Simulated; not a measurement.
# Sc5AlN6: the cost of one run

Computed with an electronic-structure code (DFT PBE, scalar-relativistic, plane waves, PAW, unless a step's input says otherwise).

### Step 1. Starting point

Symmetry: P4/mmm, No. 123, tetragonal system. Conventional cell: a = 3.419 Å, b = 3.419 Å, c = 14.506 Å, α = 90.00°, β = 90.00°, γ = 90.00°. Sc (site symmetry 4mm) has 6 N at 2.42 Å as nearest neighbours. Around Sc (site symmetry 4/mmm) lie 6 N at 2.42 Å. Al (site symmetry 4/mmm) has 6 N at 2.42 Å as nearest neighbours. N (site symmetry 4/mmm) has 4 Al at 2.42 Å and 2 Sc at 2.42 Å as nearest neighbours. N (site symmetry 4mm) is surrounded by 5 Sc at 2.42 Å and 1 Al at 2.42 Å. N (site symmetry 4mm) is surrounded by 6 Sc at 2.42 Å. N (site symmetry 4/mmm) has 6 Sc at 2.42 Å as nearest neighbours.

As a file:

```xyz
12
Lattice="3.4192 0.0000 0.0000 0.0000 3.4192 0.0000 0.0000 0.0000 14.5065" Properties=species:S:1:pos:R:3 pbc="T T T"
Sc    0.0000    0.0000    9.6710
Sc    0.0000    0.0000    4.8355
Sc    1.7096    1.7096    2.4177
Sc    0.0000    0.0000    0.0000
Sc    1.7096    1.7096   12.0887
Al    1.7096    1.7096    7.2532
N     0.0000    0.0000    7.2532
N     1.7096    1.7096    4.8355
N     0.0000    0.0000    2.4177
N     1.7096    1.7096    0.0000
N     0.0000    0.0000   12.0887
N     1.7096    1.7096    9.6710
```

The start is an ordering of an alloy on its end members' structure types: elements ordered on the sites of the ScN type, Al/Sc on Sc (P4/mmm, No. 123).

### Step 2. The guess as it stands, on a coarse mesh

File input.yaml:

```yaml
crystal:
  lattice:
    - [3.41920685, 0.0, 0.0]
    - [0.0, 3.41920685, 0.0]
    - [0.0, 0.0, 14.5064661]
  atoms:
    - { symbol: Sc, position: [0.0, 0.0, 0.66666667] }
    - { symbol: Sc, position: [0.0, 0.0, 0.33333333] }
    - { symbol: Sc, position: [0.5, 0.5, 0.16666667] }
    - { symbol: Sc, position: [0.0, 0.0, 0.0] }
    - { symbol: Sc, position: [0.5, 0.5, 0.83333333] }
    - { symbol: Al, position: [0.5, 0.5, 0.5] }
    - { symbol: "N", position: [0.0, 0.0, 0.5] }
    - { symbol: "N", position: [0.5, 0.5, 0.33333333] }
    - { symbol: "N", position: [0.0, 0.0, 0.16666667] }
    - { symbol: "N", position: [0.5, 0.5, 0.0] }
    - { symbol: "N", position: [0.0, 0.0, 0.83333333] }
    - { symbol: "N", position: [0.5, 0.5, 0.66666667] }
basis:
  ecutwfc: 420
kpoints:
  mp_grid: { grid: [6, 6, 2] }
hamiltonian:
  xc: pbe
scf:
  occupations: { method: gaussian, width: 0.1 }
  lower_state_search: "off"
output:
  forces: true
  stress: true
  eigenvalues: true
```

Run with:

```sh
dft run input.yaml --threads 1 --pin off --max-ram 2560MiB --backend cpu --events-out ev --progress --plain --runs-dir out
```

What time and memory should one allow on 1 thread of Intel Xeon at 2.50GHz (Skylake/Cascade Lake), shared host?

About 25 s, with a peak of 0.5 GiB.
